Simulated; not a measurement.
# Ag2PdO2: the cost of one run

Program: an electronic-structure code. Level of theory: DFT PBE, scalar-relativistic, plane waves, PAW. These are calculated values, not measurements.

3 further runs of the same task are left out: 3 set aside as unsound or not needed.

### Step 1. The starting structure

Symmetry: I4/mmm, No. 139, tetragonal system. Conventional cell: a = 3.714 Å, b = 3.714 Å, c = 9.744 Å, α = 90.00°, β = 90.00°, γ = 90.00°. Ag (site symmetry -4m2) is surrounded by 4 O at 2.22 Å. Pd (site symmetry 4/mmm) has 8 O at 2.90 Å and 8 Ag at 3.06 Å as nearest neighbours. 

Structure file:

```cif
data_structure
_symmetry_space_group_name_H-M 'I4/mmm'
_symmetry_Int_Tables_number 139
_cell_length_a 3.7137
_cell_length_b 3.7137
_cell_length_c 9.7438
_cell_angle_alpha 90.000
_cell_angle_beta 90.000
_cell_angle_gamma 90.000
_cell_volume 134.38
loop_
_atom_site_label
_atom_site_type_symbol
_atom_site_symmetry_multiplicity
_atom_site_Wyckoff_symbol
_atom_site_fract_x
_atom_site_fract_y
_atom_site_fract_z
_atom_site_occupancy
Ag1 Ag 4 d 0.50000 0.00000 0.25000 1
Pd1 Pd 2 a 0.00000 0.00000 0.00000 1
O1 O 4 e 0.50000 0.50000 0.12600 1
```

(A quick probe on a coarse mesh, which set the mesh and smearing, is not shown.)

### Step 3. Coarse relaxation

Contents of input.yaml:

```yaml
crystal:
  lattice:
    - [-1.8568432592, 1.8568432592, 4.871915482]
    - [1.8568432592, -1.8568432592, 4.871915482]
    - [1.8568432592, 1.8568432592, -4.871915482]
  atoms:
    - { symbol: Ag, position: [0.25, 0.75, 0.5], spin: 0.25 }
    - { symbol: Ag, position: [0.75, 0.25, 0.5], spin: 0.25 }
    - { symbol: Pd, position: [0.0, 0.0, 0.0], spin: 0.62 }
    - { symbol: O, position: [0.626, 0.626, 0.0], spin: 0.6 }
    - { symbol: O, position: [0.374, 0.374, 0.0], spin: 0.6 }
basis:
  ecutwfc: 420
kpoints:
  mp_grid: { grid: [6, 6, 6] }
hamiltonian:
  xc: pbe
scf:
  occupations: { method: gaussian, width: 0.1 }
  lower_state_search: "off"
output:
  forces: true
  stress: true
  eigenvalues: true
  populations: true
magnetization:
  spin_polarized: true
relax:
  adjacent_minimum: "off"
  f_tol: 0.04
  max_steps: 70
  cell: { stress_tol: 0.4 }
```

Run with:

```sh
> dft run input.yaml --threads 1 --pin off --max-ram 2560MiB --backend cpu --events-out ev --progress --plain --runs-dir out
```

What time and memory should one allow on 1 thread of AMD EPYC 9R45 (Zen 5), shared host?

About 69 s, with a peak of 0.52 GiB.
